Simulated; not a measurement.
A first try at vertical energies of changing the electron count of Al2H5NSe, SMILES [NH2][Al]([AlH2])[SeH], using the Python package of the program (0.2.0).

Script `ip_al2h5nse.py`:
```python
'''Removing and adding an electron on Al2H5NSe at fixed geometry.'''

import dft as az


def energy_of(molecule, charge=0, unpaired=0):
    calc = molecule.calculation().basis(gaussian='def2-SVPD').functional('B3LYP')
    if charge:
        calc = calc.charge(charge)
    if unpaired:
        calc = calc.spin('collinear', total=unpaired)
    report = calc.run(nproc=4, threads=1, pin='off').report
    if report['published_state_doubts']:
        print('  doubts:', report['published_state_doubts'])
    return report['free_energy_ev']

geometry_ang = [
    ('N', [-0.0277, 1.6814, -1.0055]),
    ('Al', [-0.3388, 0.1398, 0.0183]),
    ('Al', [1.3625, -1.6403, -0.0006]),
    ('Se', [-2.2578, -0.1136, 1.3226]),
    ('H', [-0.9383, 2.2953, -0.9253]),
    ('H', [-0.0345, 1.4433, -2.0185]),
    ('H', [2.749, -1.4612, -0.8533]),
    ('H', [1.2163, -2.9482, 0.8735]),
    ('H', [-1.6421, 0.5572, 2.5718]),
]
mol = az.Crystal.molecule()
for symbol, xyz in geometry_ang:
    mol = mol.atom(symbol, xyz)

# delta-SCF style differences, no relaxation
parent = energy_of(mol, 0, 0)
cation = energy_of(mol, 1, 1)
print(f'E(N)   = {parent:.5f} eV')
print(f'E(N-1) = {cation:.5f} eV  (1 unpaired)')
print(f'vertical ionisation energy {cation - parent:.3f} eV')
anion = energy_of(mol, -1, 1)
print(f'E(N+1) = {anion:.5f} eV  (1 unpaired)')
print(f'vertical electron affinity {parent - anion:.3f} eV' + ('' if anion < parent else ' (unbound in this basis)'))
print(f'fundamental gap IP - EA = {cation + anion - 2 * parent:.3f} eV')
```

```console
$ python ip_al2h5nse.py
Traceback (most recent call last):
  File "ip_al2h5nse.py", line 33, in <module>
    parent = energy_of(mol, 0, 0)
  File "ip_al2h5nse.py", line 12, in energy_of
    report = calc.run(nproc=4, threads=1, pin='off').report
             ~~~~~~~~^^^^^^^^^^^^^^^^^^^^^^^^^^^^^^^
TypeError: Calculation.run() got an unexpected keyword argument 'nproc'
$ echo $?
1
```

What is wrong, and how is it mended?

The fault: run() has no such keyword. The change:

```diff
--- before
+++ after
@@ -11,3 +11,3 @@
         calc = calc.spin('collinear', total=unpaired)
-    report = calc.run(nproc=4, threads=1, pin='off').report
+    report = calc.run(threads=1, pin='off').report
     if report['published_state_doubts']:
```

The mended script runs so:

Output of `python ip_al2h5nse.py`:
```text
E(N)   = -80105.03994 eV
E(N-1) = -80096.62657 eV  (1 unpaired)
vertical ionisation energy 8.413 eV
E(N+1) = -80106.40872 eV  (1 unpaired)
vertical electron affinity 1.369 eV
fundamental gap IP - EA = 7.045 eV
```

Caveats:
- Total energies depend on the basis set; only differences at equal settings carry meaning.
- The geometry is a force-field or estimated start, not a minimum of this method, and the basis set is short of its limit. All parts are taken at fixed geometry, without zero-point energy. At an unrelaxed start these energies can be a whole eV from those at the minimum, and a small affinity can change sign.
- b3lyp holds the VWN-RPA fit, as in Gaussian; the form of ORCA and Turbomole is b3lyp5.
- Hardware and time: 39 s on 1 thread of Arm Neoverse V2, on a shared host, peak memory 0.59 GiB.
